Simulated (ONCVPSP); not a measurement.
**Pseudopotential generation for tungsten: ONCV, PBEsol**

Aim: build the potential from the settings below, then test how well it stands in for the atom: other configurations, scattering, ghost states and the plane-wave cutoff that it needs.

Method: ONCVPSP 4.0.1.1 (patched build), PBEsol, scalar-relativistic.

## (1) Starting point

Typed settings, in words:

```json
{"element": "tungsten (W, Z = 74)", "type": "optimised norm-conserving Vanderbilt (ONCV)", "frozen core": "[Xe]", "valence charge": "20", "reference configuration": "4f14 5d4 6s2", "partial waves": "6s: rc 2.40 bohr, ncon 4, nbas 8, qcut 2.6 1/bohr, 1 projector; p scattering state at 0.02 Ha: rc 2.80 bohr, ncon 3, nbas 7, qcut 2.6 1/bohr, 2 projectors, debl 2.5 Ha; 5d: rc 2.80 bohr, ncon 4, nbas 9, qcut 5.5 1/bohr, 1 projector; 4f: rc 0.90 bohr, ncon 4, nbas 8, qcut 16.9 1/bohr, 1 projector", "local potential": "polynomial inside 0.80 bohr (lpopt 5, dvloc0 -1 Ha)", "core correction": "Teter function, fcfact 3.25, rcfact 1.6"}
```

## (2) The generation run

Contents of W.dat:

```
# ATOM AND REFERENCE CONFIGURATION
# atsym  z   nc   nv     iexc    psfile
  W 74.00   11    3  -116133      upf
#
#   n    l    f
    1    0    2.00
    2    0    2.00
    2    1    6.00
    3    0    2.00
    3    1    6.00
    3    2   10.00
    4    0    2.00
    4    1    6.00
    4    2   10.00
    5    0    2.00
    5    1    6.00
    4    3   14.00
    5    2    4.00
    6    0    2.00
#
# PSEUDOPOTENTIAL AND OPTIMIZATION
# lmax
    3
#
#   l,   rc,      ep,       ncon, nbas, qcut
    0    2.40    0.00    4    8    2.60
    1    2.80    0.02    3    7    2.60
    2    2.80    0.00    4    9    5.50
    3    0.90    0.00    4    8   16.90
#
# LOCAL POTENTIAL
# lloc, lpopt,  rc(5),   dvloc0
    4    5    0.80   -1.00
#
# VANDERBILT-KLEINMAN-BYLANDER PROJECTORs
# l, nproj, debl
    0    1    0.40
    1    2    2.50
    2    1    1.80
    3    1    1.40
#
# MODEL CORE CHARGE
# icmod, fcfact, rcfact
    3    3.25    1.60
#
# LOG DERIVATIVE ANALYSIS
# epsh1, epsh2, depsh
   -3.00    5.00    0.02
#
# OUTPUT GRID
# rlmax, drl
    6.00    0.01
#
# TEST CONFIGURATIONS
# ncnf
    4
# nvcnf
#   n    l    f
    3
    4    3   14.00
    5    2    4.00
    6    0    1.00
#
    3
    4    3   14.00
    5    2    4.00
    6    0    0.00
#
    3
    4    3   14.00
    5    2    3.00
    6    0    0.00
#
    4
    4    3   14.00
    5    2    4.00
    6    0    0.00
    6    1    2.00
#
```

Command:

```bash
oncvpsp.x < W.dat > W.out
```

Output in W.out (without the consistency checks and plot data):

```text
ONCVPSP  (Optimized Norm-Conservinng Vanderbilt PSeudopotential)
scalar-relativistic version 4.0.1.1, modified

#   n    l    f        energy (Ha)
    1    0    2.00    -2.5530704E+03
    2    0    2.00    -4.4066352E+02
    2    1    6.00    -3.8539598E+02
    3    0    2.00    -1.0147935E+02
    3    1    6.00    -8.5116125E+01
    3    2   10.00    -6.6296153E+01
    4    0    2.00    -2.0922913E+01
    4    1    6.00    -1.5555596E+01
    4    2   10.00    -8.7561434E+00
    5    0    2.00    -2.9071632E+00
    5    1    6.00    -1.5883655E+00
    4    3   14.00    -1.2214840E+00
    5    2    4.00    -1.6581476E-01
    6    0    2.00    -2.1116774E-01

Reference configufation results
  iterations    29
  all-electron total energy (Ha)   -1.61377668D+04

Begin loop to  construct optimized pseudo wave functions
and semi-local pseudopoentials for all angular momenta

Calculating optimized projector #   1

 for l=   0

    Fraction of norm inside rc  0.261228
    Optimizing pswf for qcut=   2.59 a_B^-1,  ecut=   3.36 Ha
    Residual kinetic energy error=  8.00D-04 Ha

    Energy error per electron        Cutoff
         Ha          eV             Ha
         0.01000     0.27211        2.12
         0.00100     0.02721        3.33
         0.00010     0.00272        7.57
         0.00001     0.00027       20.01

WARNING wellstate: moderately localized bound state found for n= 6 l=  1
WARNING scattering state with energy  0.05000000
WARNING will be used for the first projector

   Wellstate for l =  1  n =  6
     eigenvalue =   0.0500
     asymptotic potential =   0.5500
     half-point radius =  4.8814

   Wellstate for l =  1  n =  8
     eigenvalue =   2.5500
     asymptotic potential =   3.0500
     half-point radius =  4.3756

Calculating optimized projector #   1

 for l=   1

    Fraction of norm inside rc  0.296157
    Optimizing pswf for qcut=   2.61 a_B^-1,  ecut=   3.40 Ha
    Residual kinetic energy error=  1.24D-04 Ha

    Energy error per electron        Cutoff
         Ha          eV             Ha
         0.01000     0.27211        1.28
         0.00100     0.02721        2.57
         0.00010     0.00272        3.86
         0.00001     0.00027       10.95

Calculating optimized projector #   2

 for l=   1

    Fraction of norm inside rc  0.197718
    Optimizing pswf for qcut=   2.61 a_B^-1,  ecut=   3.40 Ha
    Residual kinetic energy error=  1.25D-01 Ha

    Energy error per electron        Cutoff
         Ha          eV             Ha
         0.01000     0.27211        8.37
         0.00100     0.02721       22.42
         0.00010     0.00272       27.72
         0.00001     0.00027       42.57

Calculating optimized projector #   1

 for l=   2

    Fraction of norm inside rc  0.815021
    Optimizing pswf for qcut=   5.49 a_B^-1,  ecut=  15.10 Ha
    Residual kinetic energy error=  7.40D-07 Ha

    Energy error per electron        Cutoff
         Ha          eV             Ha
         0.01000     0.27211        8.28
         0.00100     0.02721       10.53
         0.00010     0.00272       12.29
         0.00001     0.00027       13.59

Calculating optimized projector #   1

 for l=   3

    Fraction of norm inside rc  0.853240
    Optimizing pswf for qcut=  16.89 a_B^-1,  ecut= 142.64 Ha
    Residual kinetic energy error=  8.61D-04 Ha

    Energy error per electron        Cutoff
         Ha          eV             Ha
         0.01000     0.27211      125.71
         0.00100     0.02721      141.67
         0.00010     0.00272      324.47
         0.00001     0.00027      449.93

Construct Vanderbilt / Kleinmman-Bylander projectors

B matrix Hermiticity error, ll=   1
   1   2   -1.3815E-04

  Orthonormal projector coefficients  8.1390E+00  6.8070E-01

Model core correction analysis
  based on d2Exc/dn_idn_j

d2excae - all-electron derivatives

   -2.496460D-02   -2.773170D-03   -8.788007D-04
   -2.773148D-03   -1.767454D-02   -1.305396D-02
   -8.787961D-04   -1.305162D-02   -2.394002D-02

d2excps - pseudofunction derivatives with no core correction

   -5.079320D-02   -4.174719D-03   -3.652763D-04
   -4.174532D-03   -2.740198D-02   -1.566793D-02
   -3.652798D-04   -1.566605D-02   -2.465078D-02

rms 2nd derivative error    9.311692E-03

rmatch, rhocmatch    1.6717    1.1118

Teter function model core charge with specified parameters

d2excps - pseudofunction derivatives with core correction

   -4.895594D-02   -3.273442D-03   -2.909578D-04
   -3.273425D-03   -1.836023D-02   -1.223418D-02
   -2.909564D-04   -1.223235D-02   -2.191451D-02

rms 2nd derivative error    8.046340E-03

Pseudoatom total energy -199.379724

Diagnostic tests using Vanderbilt-Kleinman-Bylander pseudopotentials
  1 or more projectors used as specified by nproj input data

   l    rcore       rmatch      e in        delta e   norm test  slope test

   0   2.4078148   2.4809213  -0.2111677  -0.0000003   1.0000007   0.9999901

   1   2.8130055   2.8984144   0.0500000  -0.0000198   1.0000383   1.0000383
   1   2.8130055   2.8984144   2.5500000   0.0000732   0.9998511   0.9998511

   2   2.8130055   2.8984144  -0.1658148  -0.0000004   0.9999989   1.0000026

   3   0.9027225   0.9301311  -1.2214840   0.0000009   1.0000031   1.0000097

 Testing for bound ghosts
   n   l    E NL Schr. Eq   E Basis Diag.   E Cutoff

       0                      -25.862679     32.09  WARNING - GHOST(-)
       0                       -4.940885     32.09  WARNING - GHOST(-)
   1   0       -0.211168       -0.207136     32.09

       1                      -10.653567     27.80  WARNING - GHOST(-)
       1                       -0.036305     27.80  WARNING - GHOST(-)

   3   2       -0.165815       -0.165611     43.61

   4   3       -1.221483       -1.219987    364.06

 Testing for highly-localized positive-energy ghosts
       l    <radius>/rc     E Basis Diag.   E Cutoff

       1        0.466067        2.298898     27.80  WARNING - GHOST(+)

       2        0.709114        4.729522     43.61  WARNING - GHOST(+)

Test configuration 0

   n   l     f        eae           eps        diff
   1   0  2.0000-2553.07035594
   2   0  2.0000 -440.66351666
   2   1  6.0000 -385.39597653
   3   0  2.0000 -101.47934596
   3   1  6.0000  -85.11612531
   3   2 10.0000  -66.29615277
   4   0  2.0000  -20.92291347
   4   1  6.0000  -15.55559620
   4   2 10.0000   -8.75614341
   5   0  2.0000   -2.90716324
   5   1  6.0000   -1.58836548
   4   3 14.0000   -1.22148396   -1.22148307    8.97D-07
   5   2  4.0000   -0.16581476   -0.16581517   -4.19D-07
   6   0  2.0000   -0.21116774   -0.21116805   -3.18D-07

    Total energies and differences
      AE_ref= -1.61377668D+04  AE_tst= -1.61377668D+04  dif=  0.00D+00
      PS_ref= -1.99379724D+02  PS_tst= -1.99379724D+02  dif=  4.55D-13
      PSP excitation error= -4.55D-13

Test configuration 1

   n   l     f        eae           eps        diff
   1   0  2.0000-2553.34794314
   2   0  2.0000 -440.93914128
   2   1  6.0000 -385.67166444
   3   0  2.0000 -101.75520246
   3   1  6.0000  -85.39198435
   3   2 10.0000  -66.57187193
   4   0  2.0000  -21.19886373
   4   1  6.0000  -15.83150839
   4   2 10.0000   -9.03193799
   5   0  2.0000   -3.18310347
   5   1  6.0000   -1.86511545
   4   3 14.0000   -1.49722056   -1.49188586    5.33D-03
   5   2  4.0000   -0.43272265   -0.43384635   -1.12D-03
   6   0  1.0000   -0.44926419   -0.45168560   -2.42D-03

    Total energies and differences
      AE_ref= -1.61377668D+04  AE_tst= -1.61374388D+04  dif=  3.28D-01
      PS_ref= -1.99379724D+02  PS_tst= -1.99050737D+02  dif=  3.29D-01
      PSP excitation error= -9.96D-04

Test configuration 2

   n   l     f        eae           eps        diff
   1   0  2.0000-2553.66649533
   2   0  2.0000 -441.25502651
   2   1  6.0000 -385.98764635
   3   0  2.0000 -102.07105197
   3   1  6.0000  -85.70783942
   3   2 10.0000  -66.88758844
   4   0  2.0000  -21.51478328
   4   1  6.0000  -16.14738693
   4   2 10.0000   -9.34766730
   5   0  2.0000   -3.49822522
   5   1  6.0000   -2.18009576
   4   3 14.0000   -1.81273455   -1.80543161    7.30D-03
   5   2  4.0000   -0.73153378   -0.73833277   -6.80D-03

    Total energies and differences
      AE_ref= -1.61377668D+04  AE_tst= -1.61368620D+04  dif=  9.05D-01
      PS_ref= -1.99379724D+02  PS_tst= -1.98467540D+02  dif=  9.12D-01
      PSP excitation error= -7.38D-03

Test configuration 3

   n   l     f        eae           eps        diff
   1   0  2.0000-2554.14547189
   2   0  2.0000 -441.73581514
   2   1  6.0000 -386.46845971
   3   0  2.0000 -102.54892266
   3   1  6.0000  -86.18572487
   3   2 10.0000  -67.36599867
   4   0  2.0000  -21.99217960
   4   1  6.0000  -16.62490486
   4   2 10.0000   -9.82536995
   5   0  2.0000   -3.96917981
   5   1  6.0000   -2.64079112
   4   3 14.0000   -2.28938282   -2.29902512   -9.64D-03
   5   2  3.0000   -1.14391087   -1.15818547   -1.43D-02

    Total energies and differences
      AE_ref= -1.61377668D+04  AE_tst= -1.61359284D+04  dif=  1.84D+00
      PS_ref= -1.99379724D+02  PS_tst= -1.97523334D+02  dif=  1.86D+00
      PSP excitation error= -1.80D-02

Test configuration 4

   n   l     f        eae           eps        diff
   1   0  2.0000-2553.18426354
   2   0  2.0000 -440.77557214
   2   1  6.0000 -385.50799139
   3   0  2.0000 -101.59192724
   3   1  6.0000  -85.22869374
   3   2 10.0000  -66.40857784
   4   0  2.0000  -21.03575614
   4   1  6.0000  -15.66839035
   4   2 10.0000   -8.86880097
   5   0  2.0000   -3.02011008
   5   1  6.0000   -1.70123769
   4   3 14.0000   -1.33407540   -1.33275832    1.32D-03
   5   2  4.0000   -0.26383427   -0.26671442   -2.88D-03
   6   1  2.0000   -0.10131338   -0.10150831   -1.95D-04

    Total energies and differences
      AE_ref= -1.61377668D+04  AE_tst= -1.61374236D+04  dif=  3.43D-01
      PS_ref= -1.99379724D+02  PS_tst= -1.99034405D+02  dif=  3.45D-01
      PSP excitation error= -2.13D-03
```

Wall time 6.7 s (1 thread of Neoverse-N1, shared host).

The projector energies used in the p channel were 0.050, 2.550 Ha; the program set a typed value aside.

Partial waves on a coarse radial grid (AE all-electron, PS pseudo):

```csv
r (bohr),4f AE,4f PS
0.140,0.3724,0.0542
0.280,1.0739,0.5551
0.420,1.3031,1.3228
0.560,1.2078,1.4817
0.700,1.0109,1.1038
0.840,0.8099,0.8113
0.980,0.6358,0.6358
1.120,0.4941,0.4941
1.260,0.3821,0.3821
1.400,0.2949,0.2949
1.540,0.2276,0.2276
1.680,0.1757,0.1758
1.820,0.1360,0.1360
1.960,0.1054,0.1054
2.100,0.0819,0.0819
2.240,0.0637,0.0637
2.380,0.0497,0.0497
2.520,0.0389,0.0389
2.660,0.0305,0.0305
2.800,0.0239,0.0239
2.940,0.0188,0.0188
3.080,0.0148,0.0148
3.220,0.0117,0.0117
3.360,0.0092,0.0092
3.500,0.0073,0.0073
3.640,0.0058,0.0058
```

Densities times 4π (e/bohr³); a dash where the program caps the true core:

| r (bohr) | pseudo valence | true core | model core |
| --- | --- | --- | --- |
| 0.140 | 2.103 | – | 3.582 |
| 0.420 | 139 | 294 | 3.342 |
| 0.700 | 35.37 | 38.37 | 2.906 |
| 0.980 | 6.949 | 11.29 | 2.35 |
| 1.260 | 2.553 | 4.901 | 1.763 |
| 1.540 | 1.393 | 1.832 | 1.221 |
| 1.820 | 0.8558 | 0.6238 | 0.7751 |
| 2.100 | 0.5492 | 0.2044 | 0.4472 |
| 2.380 | 0.3687 | 0.06619 | 0.2313 |
| 2.660 | 0.2536 | 0.02142 | 0.1051 |
| 2.940 | 0.1744 | 0.006958 | 0.04052 |
| 3.220 | 0.1191 | 0.002271 | 0.01249 |
| 3.500 | 0.08062 | 0.0007453 | 0.002684 |

## (3) Transferability, from the output's test configurations

Excitation and ionisation energies from 4f14 5d4 6s2, with the error of the potential.

```tsv
valence configuration	charge	ΔE all-electron (eV)	error AE − PS (meV)
4f14 5d4 6s1	+1	8.925	-27
4f14 5d4 6s0	+2	24.621	-201
4f14 5d3 6s0	+3	50.025	-490
4f14 5d4 6s0 6p2	0	9.339	-58
```

## (4) Scattering by logarithmic derivatives

Taken from the files of the generation run. The phase is arctan(r·R′/R) of the radial function R, unwrapped, with energies in Ha. A pole is an energy at which the radial function vanishes at the test radius. The pseudo phase is shifted by a multiple of π to meet the all-electron one at the reference energy. Levels narrower than the energy grid can be missing from the poles. The last column is the largest difference on the grid between −0.5 and +0.5 Ha.

```tsv
channel	radius (bohr)	reference (Ha)	poles AE	poles PS	window around the reference with phases within 0.05 rad (Ha)	largest difference near zero (rad)
s	2.44	-0.21	-2.88, 1.55	1.19, 4.33	-2.7 to 1.1	0.014
p	2.85	0.05	-1.56, 1.43	1.36, 2.30	-1.3 to 2.2	0.014
d	2.85	-0.17	0.05, 2.69	0.05, 2.97, 4.87	below 0.7	0.007
f	0.91	-1.22	0.34	0.42	below 2.9	0.010
```

Phases (rad) along the scan:

```
E (Ha)    s AE    s PS    p AE     p PS
 -2.98   1.073  -1.801   1.389   -1.746
 -2.54  -1.795  -1.832   1.366   -1.764
 -2.10  -1.853  -1.875   1.328   -1.790
 -1.66  -1.926  -1.945   1.010   -1.827
 -1.22  -2.055  -2.074  -1.848   -1.887
 -0.78  -2.371  -2.390  -1.987   -2.009
 -0.34  -3.338  -3.341  -2.353   -2.367
  0.10  -4.210  -4.218  -3.716   -3.716
  0.54  -4.492  -4.514  -4.421   -4.430
  0.98  -4.617  -4.658  -4.613   -4.624
  1.42  -4.693  -4.774  -4.711   -4.724
  1.86  -4.753  -4.965  -4.790   -4.808
  2.30  -4.813  -6.248  -4.894   -7.941
  2.74  -4.889  -7.544  -5.150   -8.281
  3.18  -5.026  -7.715  -6.697   -9.573
  3.62  -5.425  -7.786  -7.542  -10.617
  4.06  -6.837  -7.832  -7.700  -10.814
  4.50  -7.469  -7.867  -7.769  -10.895
  4.94  -7.640  -7.902  -7.811  -10.945
```

## (5) Convergence and ghost test

Read off the output, the cutoffs (Ha) at which the residual kinetic energy of the hardest occupied pseudo-wave falls to 1 and 0.1 mHa per electron: 142 Ha and 324 Ha.

The program's own ghost test: GHOST(-) flagged for s at -703.8 eV, s at -134.4 eV, p at -289.9 eV (a further GHOST(-) flag falls on a real empty level of the atom); GHOST(+) flagged for p at 62.6 eV, d at 128.7 eV.

Cutoff (Ha) at which the first wave of each channel reaches a given error (Ha per electron):

```csv
error,s,p,d,f
1.0e-02,2.1,1.3,8.3,125.7
3.2e-03,2.7,2.1,9.5,133.2
1.0e-03,3.3,2.6,10.5,141.7
3.2e-04,4.5,3.0,11.4,228.6
1.0e-04,7.6,3.9,12.3,324.5
3.2e-05,13.1,5.9,12.9,358.1
1.0e-05,20.0,10.9,13.6,449.9
```

## (6) What came out

| quantity | value |
| --- | --- |
| cutoffs for 1 and 0.1 mHa per electron, occupied waves | 142 Ha and 324 Ha |
| bound ghosts | s at -703.76 eV, s at -134.45 eV, p at -289.90 eV |
| GHOST(+) flags | p at 63 eV, d at 129 eV |
| largest test error (AE − PS) | -490 meV, for 4f14 5d3 6s0 |
| largest phase difference near zero energy, channels read | 0.014 rad |
| rms error of d²Exc/dn², without and with the model core | 9.31 and 8.05 mHa |
| projector energies reset by the program | p: 0.050, 2.550 Ha |

What this shows: A bound ghost (s, p) makes it unfit for use: electrons can fall into a state that the atom doesn't have. The worst unpolarised test, 4f14 5d3 6s0, is off by 490 meV on 50.0 eV; by total energies transferability rates as poor. That test lies far up in energy; among those under 40 eV, nearer to bonding, the largest error is 201 meV. By its cutoff, 142 Ha for the looser tolerance, it is very hard. At the looser tolerance the 4f wave is the slowest; 5d needs 11 Ha. Near zero energy the phases of the channels with partial waves agree within 0.014 rad. The program also flags highly localised states, GHOST(+) (p, d). These are tests on the free atom; a crystal test is still owed.
